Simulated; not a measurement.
C2H6BClGe, SMILES ClC1[BH][GeH2][CH2]1, energies of removing a hydrogen

Computed with the program's Python interface.

Contents of `c2h6bclge.xyz`:
```text
11

Cl    1.50510    1.35520    1.57090
C    -0.00830    0.87650    0.67770
B    -0.48830   -0.59610    1.15350
Ge   -0.09950   -1.19520   -0.75710
C     0.27420    0.63670   -0.81430
H    -0.83000    1.62380    0.82560
H    -0.77270   -1.09220    2.18580
H     1.08280   -2.13560   -0.91020
H    -1.49980   -1.53570   -1.42710
H    -0.42390    1.21160   -1.42520
H     1.32570    0.79400   -1.05900
```

Notebook, run cell by cell (the value of a cell's last expression is shown):

**Cell 1**
```python
import dft as az
```

**Cell 2**
```python
config = {
    "basis_set": "def2-SVP",
    "xc": "r2scan",
}


def energy(molecule, charge=0, unpaired=0):
    calc = molecule.calculation().basis(gaussian=config["basis_set"]).functional(config["xc"])
    if charge:
        calc = calc.charge(charge)
    if unpaired:
        calc = calc.spin("collinear", total=unpaired)
    report = calc.run(threads=1).report
    if report["published_state_doubts"]:
        print("  doubts:", report["published_state_doubts"])
    return report["free_energy_ev"]
```

**Cell 3**
```python
def without(molecule, index):
    rest = az.Crystal.molecule()
    for i, site in enumerate(molecule.cartesian_sites):
        if i != index:
            rest = rest.atom(site.symbol, site.position_ang)
    return rest
```

**Cell 4**
```python
system = az.Crystal.molecule_from_extxyz("c2h6bclge.xyz")
```

**Cell 5**
```python
whole = energy(system, 0)
hydrogen = energy(az.Crystal.molecule().atom("H", (0, 0, 0)), 0, 1)
print(f"E(molecule) = {whole:.5f} eV, E(H) = {hydrogen:.5f} eV")
for index in [5, 6, 8]:
    radical = energy(without(system, index), 0, 1)
    print(f"H{index}: homolysis {23.060548 * (radical + hydrogen - whole):.1f} kcal/mol")
```
Output:
```text
E(molecule) = -71870.98189 eV, E(H) = -13.58417 eV
H5: homolysis 91.3 kcal/mol
H6: homolysis 102.9 kcal/mol
H8: homolysis 75.8 kcal/mol
```

Reading the output:
- Total energies depend on the basis set; only differences at equal settings carry meaning.
- The geometry is a force-field or estimated start, not a minimum of this method, and the basis set is short of its limit. All parts are taken at fixed geometry, without zero-point energy.
- Hardware and time: 83 s on 1 thread of Arm Neoverse V1, on a shared host, peak memory 0.31 GiB.
